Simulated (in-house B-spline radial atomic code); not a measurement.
**Cn¹⁰⁺: binding energies from hole states**

Wanted: ΔSCF binding energies of Cn¹⁰⁺.

Program: in-house B-spline radial atomic code version 1. Level of theory: Dirac-Hartree-Fock, average of configuration, Fermi nucleus, basis-set limit. These are calculated values, not measurements, unless marked.

**1. The atom as given**

- element: copernicium (Z = 112)
- charge: +10
- electrons: 102
- configuration: [Rn] 5f14 6d2
- Hamiltonian: Dirac-Coulomb
- nucleus: Fermi, rms radius 6.072 fm

Outer shells as boxes (Hund's rule):

[Rn] 5f14 6d2
```
[Rn] core
5f [↑↓][↑↓][↑↓][↑↓][↑↓][↑↓][↑↓]
6d [↑ ][↑ ][  ][  ][  ]
```

The boxes only draw the lowest term's filling; these runs average over all states of the configuration.

The configuration is taken from the isoelectronic series, and need not be the lowest at this charge.

Settings of the run:

```ini
Z = 112
electrons = 102.0
configuration = [Rn] 5f14 6d2
hamiltonian = dirac
method = hf
spin_polarised = False
nucleus = fermi
rms_radius = 6.071585889341805
mass_number = 285
atomic_mass = 285.177227
speed_of_light = 137.035999084
```

This reference run was done before. Its total energy is -47303.554175 hartree, and its levels are (the highest eight at most):

```
orbital  occupation  energy (eV)  <r> (bohr)
  5d5/2           6      -443.06      0.6038
  6s1/2           2      -302.41      0.9209
  6p1/2           2      -257.44      0.9689
  5f5/2           6      -241.77      0.6910
  5f7/2           8      -235.17      0.7062
  6p3/2           4      -205.60       1.149
  6d3/2         0.8      -152.08       1.331
  6d5/2         1.2      -147.05       1.385
```

**2. The 5f5/2 hole**

In configurations, a minus sign after the shell means j = l − 1/2 and a plus sign j = l + 1/2; the count of electrons follows.

The settings differ from step 1 so:

```diff
@@ -1,4 +1,4 @@
 Z = 112
-electrons = 102.0
-configuration = [Rn] 5f14 6d2
+electrons = 101.0
+configuration = 1s2 2s2 2p6 3s2 3p6 3d10 4s2 4p6 4d10 4f14 5s2 5p6 5d10 5f-5 5f+8 6s2 6p6 6d2
 hamiltonian = dirac
```

The program writes no log. Results of the run, from its result record (rounded, main fields):

```text
{
  "status": "converged",
  "iterations": 10,
  "energy [hartree]": {"total": -47294.8043218, "kinetic": 67424.9498322, "nuclear": -130247.865078, "coulomb": 16195.4878997, "exact_exchange": -667.376975443},
  "breit [hartree]": {"gaunt": 88.6931, "retardation": -8.971312, "frequency_dependence": -2.552559},
  "qed [hartree]": {"uehling": -30.97874, "wichmann_kroll": 1.957434},
  "recoil [hartree]": 0.04390167,
  "orbitals [hartree, bohr; first row names the columns]": [
    ["name", "occ", "eps", "<r>"],
    ["1s1/2", 2.0, -7077.6803, 0.009823],
    ["2s1/2", 2.0, -1451.7472, 0.040267],
    ["2p1/2", 2.0, -1412.5907, 0.031272],
    ["2p3/2", 4.0, -1013.9767, 0.044629],
    ["3s1/2", 2.0, -397.67567, 0.10673],
    ["3p1/2", 2.0, -378.8398, 0.098726],
    ["3p3/2", 4.0, -281.85376, 0.12245],
    ["3d3/2", 4.0, -252.73479, 0.1045],
    ["3d5/2", 6.0, -236.2667, 0.11095],
    ["4s1/2", 2.0, -120.26073, 0.22921],
    ["4p1/2", 2.0, -111.04758, 0.22479],
    ["4p3/2", 4.0, -83.180769, 0.26723],
    ["4d3/2", 4.0, -68.878539, 0.25881],
    ["4d5/2", 6.0, -64.358639, 0.27025],
    ["4f5/2", 6.0, -45.617924, 0.24987],
    ["4f7/2", 8.0, -44.327176, 0.25487],
    ["5s1/2", 2.0, -36.772621, 0.45592],
    ["5p1/2", 2.0, -32.569643, 0.46355],
    ["5p3/2", 4.0, -24.672307, 0.54511],
    ["5d3/2", 4.0, -18.421889, 0.57654],
    ["5d5/2", 6.0, -17.34538, 0.60092],
    ["5f5/2", 5.0, -9.8906749, 0.68216],
    ["5f7/2", 8.0, -9.663683, 0.69657],
    ["6s1/2", 2.0, -12.020247, 0.91103],
    ["6p1/2", 2.0, -10.330393, 0.95657],
    ["6p3/2", 4.0, -8.3592186, 1.1279],
    ["6d3/2", 0.8, -6.3175022, 1.2934],
    ["6d5/2", 1.2, -6.1213352, 1.342]
  ],
  "sum_r [bohr^k]": {"-1": 1163.818, "1": 40.30353, "2": 29.48104},
  "energy_minus_base [hartree]": 8.74985306
}
```

It took 1.2 s on 1 thread, shared host.

energy_minus_base is the energy less that of the reference run.

Radial density 4πr²n(r) and radial functions P(r) = rR(r):

```csv
r (bohr),4πr²n,5f7/2,6d5/2
0.00125,91.22,0.0000,0.0000
0.00193,131.0,0.0000,0.0001
0.00298,172.5,0.0000,0.0004
0.00460,200.7,0.0000,0.0014
0.00709,198.9,0.0001,0.0044
0.0109,175.1,0.0007,0.0134
0.0169,177.7,0.0033,0.0381
0.0260,220.4,0.0140,0.0946
0.0401,210.4,0.0537,0.1948
0.0618,194.1,0.1734,0.2873
0.0953,228.8,0.4341,0.1927
0.147,160.6,0.7341,-0.1950
0.227,177.7,0.5830,-0.3654
0.349,83.08,-0.3725,0.2348
0.539,72.02,-1.2905,0.5269
0.831,35.64,-1.0889,-0.4214
1.28,10.93,-0.3894,-1.0468
1.98,0.8754,-0.0487,-0.5144
3.05,0.006931,-0.0013,-0.0591
4.70,1.185e-06,0.0000,-0.0008
```

Clear maxima of the radial density (full grid of the record): 0.0057, 0.032, 0.095, 0.23 bohr.

**3. The 5f7/2 hole**

Settings of the run:

```ini
Z = 112
electrons = 101.0
configuration = 1s2 2s2 2p6 3s2 3p6 3d10 4s2 4p6 4d10 4f14 5s2 5p6 5d10 5f-6 5f+7 6s2 6p6 6d2
hamiltonian = dirac
method = hf
spin_polarised = False
nucleus = fermi
rms_radius = 6.071585889341805
mass_number = 285
atomic_mass = 285.177227
speed_of_light = 137.035999084
```

Result record:

```text
{
  "status": "converged",
  "iterations": 10,
  "energy [hartree]": {"total": -47295.0396847, "kinetic": 67425.5781566, "nuclear": -130250.031336, "coulomb": 16196.8211865, "exact_exchange": -667.407692084},
  "breit [hartree]": {"gaunt": 88.6982, "retardation": -8.971271, "frequency_dependence": -2.552395},
  "qed [hartree]": {"uehling": -30.97868, "wichmann_kroll": 1.95743},
  "recoil [hartree]": 0.04390099,
  "orbitals [hartree, bohr; first row names the columns]": [
    ["name", "occ", "eps", "<r>"],
    ["1s1/2", 2.0, -7077.6604, 0.009823],
    ["2s1/2", 2.0, -1451.7262, 0.040267],
    ["2p1/2", 2.0, -1412.5702, 0.031272],
    ["2p3/2", 4.0, -1013.9553, 0.044629],
    ["3s1/2", 2.0, -397.65641, 0.10673],
    ["3p1/2", 2.0, -378.82982, 0.098728],
    ["3p3/2", 4.0, -281.82907, 0.12245],
    ["3d3/2", 4.0, -252.73523, 0.1045],
    ["3d5/2", 6.0, -236.23353, 0.11095],
    ["4s1/2", 2.0, -120.24509, 0.22921],
    ["4p1/2", 2.0, -111.03684, 0.22479],
    ["4p3/2", 4.0, -83.164093, 0.26723],
    ["4d3/2", 4.0, -68.869445, 0.25884],
    ["4d5/2", 6.0, -64.339471, 0.27023],
    ["4f5/2", 6.0, -45.626658, 0.24958],
    ["4f7/2", 8.0, -44.294603, 0.25516],
    ["5s1/2", 2.0, -36.761173, 0.45595],
    ["5p1/2", 2.0, -32.5931, 0.46377],
    ["5p3/2", 4.0, -24.642299, 0.54511],
    ["5d3/2", 4.0, -18.496642, 0.57679],
    ["5d5/2", 6.0, -17.282005, 0.60098],
    ["5f5/2", 6.0, -9.9055843, 0.68241],
    ["5f7/2", 7.0, -9.6414395, 0.69682],
    ["6s1/2", 2.0, -12.01649, 0.9112],
    ["6p1/2", 2.0, -10.34335, 0.95606],
    ["6p3/2", 4.0, -8.3528849, 1.1285],
    ["6d3/2", 0.8, -6.3245122, 1.2921],
    ["6d5/2", 1.2, -6.1151714, 1.3433]
  ],
  "sum_r [bohr^k]": {"-1": 1163.837, "1": 40.29724, "2": 29.47335},
  "energy_minus_base [hartree]": 8.51449016
}
```

Run time: 1 s. Hardware: 1 thread, shared host.

**4. The 6s hole**

Settings of the run:

```ini
Z = 112
electrons = 101.0
configuration = 1s2 2s2 2p6 3s2 3p6 3d10 4s2 4p6 4d10 4f14 5s2 5p6 5d10 5f14 6s1 6p6 6d2
hamiltonian = dirac
method = hf
spin_polarised = False
nucleus = fermi
rms_radius = 6.071585889341805
mass_number = 285
atomic_mass = 285.177227
speed_of_light = 137.035999084
```

Result record:

```text
{
  "status": "converged",
  "iterations": 10,
  "energy [hartree]": {"total": -47292.4945112, "kinetic": 67412.584487, "nuclear": -130249.52363, "coulomb": 16212.0218863, "exact_exchange": -667.577254426},
  "breit [hartree]": {"gaunt": 88.66746, "retardation": -8.967695, "frequency_dependence": -2.552628},
  "qed [hartree]": {"uehling": -30.96585, "wichmann_kroll": 1.956697},
  "recoil [hartree]": 0.04389997,
  "orbitals [hartree, bohr; first row names the columns]": [
    ["name", "occ", "eps", "<r>"],
    ["1s1/2", 2.0, -7077.568, 0.009823],
    ["2s1/2", 2.0, -1451.5695, 0.040266],
    ["2p1/2", 2.0, -1412.4335, 0.031271],
    ["2p3/2", 4.0, -1013.7986, 0.044628],
    ["3s1/2", 2.0, -397.45312, 0.10674],
    ["3p1/2", 2.0, -378.63369, 0.098726],
    ["3p3/2", 4.0, -281.63544, 0.12245],
    ["3d3/2", 4.0, -252.53628, 0.1045],
    ["3d5/2", 6.0, -236.04695, 0.11095],
    ["4s1/2", 2.0, -120.0456, 0.22925],
    ["4p1/2", 2.0, -110.84548, 0.22481],
    ["4p3/2", 4.0, -82.979493, 0.26725],
    ["4d3/2", 4.0, -68.68461, 0.25886],
    ["4d5/2", 6.0, -64.159816, 0.27028],
    ["4f5/2", 6.0, -45.436274, 0.24964],
    ["4f7/2", 8.0, -44.122332, 0.25495],
    ["5s1/2", 2.0, -36.581377, 0.45691],
    ["5p1/2", 2.0, -32.424947, 0.46413],
    ["5p3/2", 4.0, -24.515026, 0.54544],
    ["5d3/2", 4.0, -18.354624, 0.57768],
    ["5d5/2", 6.0, -17.203065, 0.60205],
    ["5f5/2", 6.0, -9.7894389, 0.68579],
    ["5f7/2", 8.0, -9.5435144, 0.70046],
    ["6s1/2", 1.0, -11.986542, 0.91329],
    ["6p1/2", 2.0, -10.202788, 0.96128],
    ["6p3/2", 4.0, -8.2631386, 1.1364],
    ["6d3/2", 0.8, -6.2886281, 1.2995],
    ["6d5/2", 1.2, -6.0894219, 1.3495]
  ],
  "sum_r [bohr^k]": {"-1": 1163.832, "1": 40.20306, "2": 29.34784},
  "energy_minus_base [hartree]": 11.0596637
}
```

Wall time 1.1 s (1 thread, shared host).

**5. The 6p1/2 hole**

Settings of the run:

```ini
Z = 112
electrons = 101.0
configuration = 1s2 2s2 2p6 3s2 3p6 3d10 4s2 4p6 4d10 4f14 5s2 5p6 5d10 5f14 6s2 6p-1 6p+4 6d2
hamiltonian = dirac
method = hf
spin_polarised = False
nucleus = fermi
rms_radius = 6.071585889341805
mass_number = 285
atomic_mass = 285.177227
speed_of_light = 137.035999084
```

Result record:

```text
{
  "status": "converged",
  "iterations": 10,
  "energy [hartree]": {"total": -47294.1426288, "kinetic": 67415.2431873, "nuclear": -130256.775948, "coulomb": 16215.2576895, "exact_exchange": -667.867557997},
  "breit [hartree]": {"gaunt": 88.65778, "retardation": -8.967612, "frequency_dependence": -2.55355},
  "qed [hartree]": {"uehling": -30.9745, "wichmann_kroll": 1.95712},
  "recoil [hartree]": 0.04392259,
  "orbitals [hartree, bohr; first row names the columns]": [
    ["name", "occ", "eps", "<r>"],
    ["1s1/2", 2.0, -7077.5549, 0.009823],
    ["2s1/2", 2.0, -1451.5464, 0.040266],
    ["2p1/2", 2.0, -1412.3949, 0.031272],
    ["2p3/2", 4.0, -1013.7687, 0.044628],
    ["3s1/2", 2.0, -397.42676, 0.10673],
    ["3p1/2", 2.0, -378.59153, 0.098729],
    ["3p3/2", 4.0, -281.60232, 0.12245],
    ["3d3/2", 4.0, -252.50031, 0.1045],
    ["3d5/2", 6.0, -236.01254, 0.11095],
    ["4s1/2", 2.0, -120.02031, 0.22922],
    ["4p1/2", 2.0, -110.79953, 0.22484],
    ["4p3/2", 4.0, -82.946594, 0.26725],
    ["4d3/2", 4.0, -68.645887, 0.25886],
    ["4d5/2", 6.0, -64.125116, 0.27028],
    ["4f5/2", 6.0, -45.398906, 0.24964],
    ["4f7/2", 8.0, -44.086552, 0.25495],
    ["5s1/2", 2.0, -36.566733, 0.45639],
    ["5p1/2", 2.0, -32.371241, 0.46483],
    ["5p3/2", 4.0, -24.492463, 0.5459],
    ["5d3/2", 4.0, -18.313038, 0.57732],
    ["5d5/2", 6.0, -17.179094, 0.60256],
    ["5f5/2", 6.0, -9.7513892, 0.68575],
    ["5f7/2", 8.0, -9.5210327, 0.70142],
    ["6s1/2", 2.0, -11.854815, 0.91483],
    ["6p1/2", 1.0, -10.295131, 0.95948],
    ["6p3/2", 4.0, -8.2906998, 1.1343],
    ["6d3/2", 0.8, -6.2434321, 1.3062],
    ["6d5/2", 1.2, -6.0879657, 1.3495]
  ],
  "sum_r [bohr^k]": {"-1": 1163.897, "1": 40.16464, "2": 29.26238},
  "energy_minus_base [hartree]": 9.4115461
}
```

It took 1 s on 1 thread, shared host.

**6. The 6p3/2 hole**

Settings of the run:

```ini
Z = 112
electrons = 101.0
configuration = 1s2 2s2 2p6 3s2 3p6 3d10 4s2 4p6 4d10 4f14 5s2 5p6 5d10 5f14 6s2 6p-2 6p+3 6d2
hamiltonian = dirac
method = hf
spin_polarised = False
nucleus = fermi
rms_radius = 6.071585889341805
mass_number = 285
atomic_mass = 285.177227
speed_of_light = 137.035999084
```

Result record:

```text
{
  "status": "converged",
  "iterations": 10,
  "energy [hartree]": {"total": -47296.0262445, "kinetic": 67424.3658764, "nuclear": -130276.935911, "coulomb": 16224.7302259, "exact_exchange": -668.186435513},
  "breit [hartree]": {"gaunt": 88.67671, "retardation": -8.967765, "frequency_dependence": -2.549603},
  "qed [hartree]": {"uehling": -30.97819, "wichmann_kroll": 1.957392},
  "recoil [hartree]": 0.04389245,
  "orbitals [hartree, bohr; first row names the columns]": [
    ["name", "occ", "eps", "<r>"],
    ["1s1/2", 2.0, -7077.4093, 0.009823],
    ["2s1/2", 2.0, -1451.4356, 0.040266],
    ["2p1/2", 2.0, -1412.2918, 0.031272],
    ["2p3/2", 4.0, -1013.6579, 0.044628],
    ["3s1/2", 2.0, -397.32486, 0.10673],
    ["3p1/2", 2.0, -378.49966, 0.098726],
    ["3p3/2", 4.0, -281.49883, 0.12245],
    ["3d3/2", 4.0, -252.40151, 0.1045],
    ["3d5/2", 6.0, -235.9115, 0.11095],
    ["4s1/2", 2.0, -119.9197, 0.22923],
    ["4p1/2", 2.0, -110.71317, 0.22481],
    ["4p3/2", 4.0, -82.843902, 0.26728],
    ["4d3/2", 4.0, -68.551462, 0.25887],
    ["4d5/2", 6.0, -64.02544, 0.27029],
    ["4f5/2", 6.0, -45.302295, 0.24965],
    ["4f7/2", 8.0, -43.987755, 0.25495],
    ["5s1/2", 2.0, -36.467248, 0.45648],
    ["5p1/2", 2.0, -32.299071, 0.46428],
    ["5p3/2", 4.0, -24.390049, 0.54698],
    ["5d3/2", 4.0, -18.237168, 0.57851],
    ["5d5/2", 6.0, -17.085573, 0.60287],
    ["5f5/2", 6.0, -9.6817707, 0.68808],
    ["5f7/2", 8.0, -9.4336203, 0.70253],
    ["6s1/2", 2.0, -11.819573, 0.91446],
    ["6p1/2", 2.0, -10.19387, 0.96188],
    ["6p3/2", 3.0, -8.2586892, 1.1359],
    ["6d3/2", 0.8, -6.2473163, 1.3052],
    ["6d5/2", 1.2, -6.022747, 1.3589]
  ],
  "sum_r [bohr^k]": {"-1": 1164.077, "1": 40.04232, "2": 28.96932},
  "energy_minus_base [hartree]": 7.52793037
}
```

Wall time 1 s (1 thread, shared host).

**7. The 6d hole**

Settings of the run:

```ini
Z = 112
electrons = 101.0
configuration = 1s2 2s2 2p6 3s2 3p6 3d10 4s2 4p6 4d10 4f14 5s2 5p6 5d10 5f14 6s2 6p6 6d1
hamiltonian = dirac
method = hf
spin_polarised = False
nucleus = fermi
rms_radius = 6.071585889341805
mass_number = 285
atomic_mass = 285.177227
speed_of_light = 137.035999084
```

Result record:

```text
{
  "status": "converged",
  "iterations": 10,
  "energy [hartree]": {"total": -47298.0911419, "kinetic": 67426.8069689, "nuclear": -130289.978834, "coulomb": 16234.1704709, "exact_exchange": -669.089747798},
  "breit [hartree]": {"gaunt": 88.68528, "retardation": -8.969532, "frequency_dependence": -2.551934},
  "qed [hartree]": {"uehling": -30.97792, "wichmann_kroll": 1.957382},
  "recoil [hartree]": 0.04389681,
  "orbitals [hartree, bohr; first row names the columns]": [
    ["name", "occ", "eps", "<r>"],
    ["1s1/2", 2.0, -7077.2961, 0.009823],
    ["2s1/2", 2.0, -1451.3398, 0.040266],
    ["2p1/2", 2.0, -1412.1899, 0.031272],
    ["2p3/2", 4.0, -1013.565, 0.044628],
    ["3s1/2", 2.0, -397.23674, 0.10673],
    ["3p1/2", 2.0, -378.40915, 0.098726],
    ["3p3/2", 4.0, -281.41198, 0.12245],
    ["3d3/2", 4.0, -252.31097, 0.1045],
    ["3d5/2", 6.0, -235.82186, 0.11095],
    ["4s1/2", 2.0, -119.83295, 0.22923],
    ["4p1/2", 2.0, -110.62255, 0.22481],
    ["4p3/2", 4.0, -82.758931, 0.26726],
    ["4d3/2", 4.0, -68.459821, 0.25888],
    ["4d5/2", 6.0, -63.935466, 0.2703],
    ["4f5/2", 6.0, -45.211894, 0.24965],
    ["4f7/2", 8.0, -43.897918, 0.25496],
    ["5s1/2", 2.0, -36.385173, 0.45643],
    ["5p1/2", 2.0, -32.208298, 0.46431],
    ["5p3/2", 4.0, -24.311065, 0.5464],
    ["5d3/2", 4.0, -18.146504, 0.57881],
    ["5d5/2", 6.0, -16.999646, 0.60344],
    ["5f5/2", 6.0, -9.5971203, 0.68881],
    ["5f7/2", 8.0, -9.353853, 0.70384],
    ["6s1/2", 2.0, -11.798436, 0.91693],
    ["6p1/2", 2.0, -10.128428, 0.96319],
    ["6p3/2", 4.0, -8.1882008, 1.1388],
    ["6d3/2", 0.4, -6.2113556, 1.3098],
    ["6d5/2", 0.6, -6.0178325, 1.3603]
  ],
  "sum_r [bohr^k]": {"-1": 1164.194, "1": 39.87957, "2": 28.49213},
  "energy_minus_base [hartree]": 5.463033
}
```

Run time: 1 s. Hardware: 1 thread, shared host.

**8. What the holes cost**

| hole | ΔSCF (eV) | −ε of the parent (eV) | −ε less ΔSCF (eV) |
| --- | --- | --- | --- |
| 5f5/2 | 238.10 | 241.77 | 3.68 |
| 5f7/2 | 231.69 | 235.17 | 3.48 |
| 6s | 300.95 | 302.41 | 1.46 |
| 6p1/2 | 256.10 | 257.44 | 1.34 |
| 6p3/2 | 204.85 | 205.60 | 0.76 |
| 6d | 148.66 | - | - |

**Reading.** Every ΔSCF value lies below −ε, since the other electrons relax into the hole: by 1.5 eV for 6s and 0.76 eV for 6p3/2. A dash stands where an open shell is averaged over j, so that no single parent level belongs to the hole. Values are for the free ion, measured from the vacuum level.
